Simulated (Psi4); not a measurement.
**UCAM-B3LYP/6-31G(d) (spherical functions) run of CH4ClGeO (SMILES [CH3][Ge]([OH])[Cl])**

What is the vertical ionisation energy of CH4ClGeO at UCAM-B3LYP/6-31G* (spherical functions)? 

The calculation is run with Psi4 1.11.

4 further runs of the same task are left out: 4 set aside as unsound or not needed. Runs told in other sessions of the task aren't counted.

### Step 1. The system as given

CH4ClGeO has 8 atoms, charge 0, and is taken as a doublet. SMILES: `[CH3][Ge]([OH])[Cl]`. The coordinates come from a PBE0-D4/def2-TZVP relaxation. This is one conformer, not always the lowest.

Bond lengths: C1–Ge2 1.958 Å, Ge2–O3 1.780 Å, Ge2–Cl4 2.184 Å, C1–H5 1.090 Å, C1–H6 1.092 Å, C1–H7 1.089 Å, O3–H8 0.961 Å. Angles: C1–Ge2–O3 104.8°, C1–Ge2–Cl4 109.0°, O3–Ge2–Cl4 106.9°, Ge2–C1–H5 109.2°, Ge2–C1–H6 107.2°, Ge2–C1–H7 109.9°, Ge2–O3–H8 113.2°, H5–C1–H6 110.0°, H5–C1–H7 110.2°, H6–C1–H7 110.2°.

### Step 2. A single-point energy at UCAM-B3LYP/6-31G(d) (spherical functions)

Contents of input.inp:

```
memory 2200 MB

molecule system {
  0 2
  C
  Ge 1 1.958491
  O 2 1.779622 1 104.76059
  Cl 2 2.18426 3 106.92189 1 115.56571
  H 1 1.089691 2 109.18388 3 -62.43092
  H 1 1.091562 5 110.03044 2 -117.36541
  H 1 1.088647 5 110.24031 6 -121.80775
  H 3 0.961049 2 113.17139 1 -160.4348
  units angstrom
  symmetry c1
  no_reorient
  no_com
}

set basis 6-31G*
set reference uks
set puream true
set e_convergence 1e-09
set d_convergence 1e-08
set scf_type pk
set dft_radial_points 99
set dft_spherical_points 590
set maxiter 100

energy_value, wavefunction = energy("cam-b3lyp", return_wfn=True)
oeprop(wavefunction, "WIBERG_LOWDIN_INDICES", "QUADRUPOLE", "LOWDIN_CHARGES")
print_variables()
```

Launch:

```console
$ psi4 input.inp input.out -n 1
```

input.out (excerpt; [...] marks lines left out):

```text
[...]
  Running in c1 symmetry.
[...]
  Nuclear repulsion =  363.285780138025018
[...]
  Multiplicity = 2
[...]
  Nalpha       = 34
  Nbeta        = 33
[...]
    Number of basis functions: 86
[...]
   @UKS iter   1: -2651.37142964428540   -2.50538e+00   3.12563e-02 DIIS/ADIIS
[...]
   @UKS iter  14: -2652.74942224175356   -6.82121e-12   8.04486e-09 DIIS
[...]
   @S^2 Observed:                7.532580894E-01
[...]
    Orbital Energies [Eh]
    ---------------------
    Alpha Occupied:
       1A   -398.833348     2A   -101.578492     3A    -49.902952
       4A    -44.429453     5A    -44.428567     6A    -44.427663
       7A    -19.228871     8A    -10.266888     9A     -9.511964
      10A     -7.274136    11A     -7.267684    12A     -7.267279
      13A     -6.345889    14A     -4.519909    15A     -4.517913
      16A     -4.514912    17A     -1.327296    18A     -1.323302
      19A     -1.321169    20A     -1.319788    21A     -1.318597
      22A     -1.076107    23A     -0.888413    24A     -0.800001
      25A     -0.621433    26A     -0.530800    27A     -0.498302
      28A     -0.488880    29A     -0.441066    30A     -0.421753
      31A     -0.410259    32A     -0.378393    33A     -0.371263
      34A     -0.274142
[...]
  @UKS Final Energy: -2652.74942224175356
   => Energetics <=
    Nuclear Repulsion Energy =            363.2857801380250180
    One-Electron Energy =               -4410.8841559688025882
    Two-Electron Energy =                1489.5923946020170661
    DFT Exchange-Correlation Energy =     -94.7434410129934861
    Empirical Dispersion Energy =           0.0000000000000000
    VV10 Nonlocal Energy =                  0.0000000000000000
    Total Energy =                      -2652.7494222417540186
  UHF NO Occupations:
  HONO-2 :   32  A 1.9995239
  HONO-1 :   33  A 1.9992064
[...]
 Multipole Moments:
 ------------------------------------------------------------------------------------
     Multipole            Electronic (a.u.)      Nuclear  (a.u.)        Total (a.u.)
 ------------------------------------------------------------------------------------
 L = 1.  Multiply by 2.5417464519 to convert [e a0] to [Debye]
 Dipole X            :          2.1996707           -1.6435446            0.5561261
 Dipole Y            :          2.4708350           -2.5595423           -0.0887073
 Dipole Z            :          5.4486355           -5.7336452           -0.2850096
 Magnitude           :                                                    0.6311702
 L = 2.  Multiply by 1.3450342976 to convert [e a0^2] to [Debye ang]
 Quadrupole XX       :       -198.9455882          165.9564712          -32.9891171
 Quadrupole XY       :         98.8289405          -96.8641791            1.9647614
[...]
```

It took 62 s on 1 thread of Intel Xeon Platinum 8175M at 2.50GHz (Skylake/Cascade Lake), shared host; peak memory 1.2 GiB.

### Step 3. The singlet cation

Contents of input.json:

```json
{
  "schema_name": "qcschema_input",
  "schema_version": 1,
  "molecule": {
    "schema_name": "qcschema_molecule",
    "schema_version": 2,
    "symbols": ["C", "Ge", "O", "Cl", "H", "H", "H", "H"],
    "geometry": [0.13228083, 2.33400074, -0.08673843, -1.25005383, -1.04596341, 0.51532831, 1.35039829, -2.84328193, 1.66295899, -2.35667745, -2.70627678, -3.09801701, 0.79274011, 3.12258345, 1.69716303, 1.71379262, 2.12140655, -1.39386199, -1.31298171, 3.54550416, -0.90876929, 1.10473389, -4.63587613, 1.50630069],
    "molecular_charge": 1,
    "molecular_multiplicity": 1,
    "fix_symmetry": "c1",
    "fix_com": true,
    "fix_orientation": true
  },
  "driver": "energy",
  "model": {
    "method": "cam-b3lyp",
    "basis": "6-31G*"
  },
  "keywords": {
    "puream": true,
    "e_convergence": 1e-09,
    "d_convergence": 1e-08,
    "scf_type": "pk",
    "dft_radial_points": 99,
    "dft_spherical_points": 590,
    "scf_properties": ["LOWDIN_CHARGES", "QUADRUPOLE", "DIPOLE"]
  }
}
```

Launch:

```console
$ psi4 --qcschema input.json -n 1 --memory 2200MB
```

stdout (excerpt; [...] marks lines left out):

```text
[...]
  Running in c1 symmetry.
[...]
  Nuclear repulsion =  363.285753823170523
[...]
  Multiplicity = 1
[...]
  Nalpha       = 33
  Nbeta        = 33
[...]
    Number of basis functions: 86
[...]
   @RKS iter   1: -2651.18005771113849   -2.31401e+00   3.07749e-02 DIIS/ADIIS
[...]
   @RKS iter  14: -2652.43710257336534   -2.31921e-11   9.97495e-09 DIIS
[...]
  @RKS Final Energy: -2652.43710257336534
   => Energetics <=
    Nuclear Repulsion Energy =            363.2857538231705234
    One-Electron Energy =               -4394.1937679098637091
    Two-Electron Energy =                1472.9905491414745029
    DFT Exchange-Correlation Energy =     -94.5196376281467252
    Empirical Dispersion Energy =           0.0000000000000000
    VV10 Nonlocal Energy =                  0.0000000000000000
    Total Energy =                      -2652.4371025733657916
[...]
 Multipole Moments:
 ------------------------------------------------------------------------------------
     Multipole            Electronic (a.u.)      Nuclear  (a.u.)        Total (a.u.)
 ------------------------------------------------------------------------------------
 L = 1.  Multiply by 2.5417464519 to convert [e a0] to [Debye]
 Dipole X            :         65.0444362          -66.1700830           -1.1256468
 Dipole Y            :         83.4324995          -84.0661674           -0.6336678
 Dipole Z            :         22.9493765          -22.4917095            0.4576670
 Magnitude           :                                                    1.3704287
 L = 2.  Multiply by 1.3450342976 to convert [e a0^2] to [Debye ang]
 Quadrupole XX       :       -191.9616918          165.6245664          -26.3371254
 Quadrupole XY       :       -116.5216429          117.7337163            1.2120734
[...]
```

The result, in JSON:

```text
{
 "driver": "energy",
 "model": {
  "method": "cam-b3lyp",
  "basis": "6-31G*"
 },
 "success": true,
 "return_result": -2652.4371025733653,
 "properties": {
  "calcinfo_nbasis": 86,
  "calcinfo_nmo": 86,
  "calcinfo_nalpha": 33,
  "calcinfo_nbeta": 33,
  "calcinfo_natom": 8,
  "nuclear_repulsion_energy": 363.2857538231705,
  "return_energy": -2652.4371025733653,
  "scf_one_electron_energy": -4394.193767909864,
  "scf_two_electron_energy": 1472.9905491414745,
  "scf_xc_energy": -94.51963762814673,
  "scf_dipole_moment": [-1.1256468338760897, -0.6336678359089802, 0.45766700201010835],
  "scf_total_energy": -2652.4371025733653,
  "scf_iterations": 14
 }
}
```

Run time: 38 s. Hardware: 1 thread of Intel Xeon Platinum 8175M at 2.50GHz (Skylake/Cascade Lake), shared host; peak memory 1.2 GiB.

### Step 4. Summary of results

Level: UCAM-B3LYP/6-31G* (spherical functions).

| quantity | value |
| --- | --- |
| doublet CH4ClGeO: total energy | -2652.74942 Eh |
| doublet CH4ClGeO: dipole moment | 1.60 D |
| doublet CH4ClGeO: HOMO energy (highest over α and β) | -7.46 eV |
| doublet CH4ClGeO: LUMO energy (lowest over α and β) | -2.08 eV |
| doublet CH4ClGeO: ⟨S²⟩ | 0.753 |
| singlet cation: total energy | -2652.43710 Eh |
| singlet cation: HOMO energy | -15.98 eV |
| singlet cation: LUMO energy | -9.49 eV |
| singlet cation: HOMO–LUMO gap | 6.49 eV |
| vertical ionisation energy (to the singlet cation) | 8.499 eV |

What this shows: The vertical ionisation energy comes to 8.50 eV (196 kcal/mol). With no_com the log's rotational constants are taken about the origin, not the centre of mass, so they aren't the molecule's.
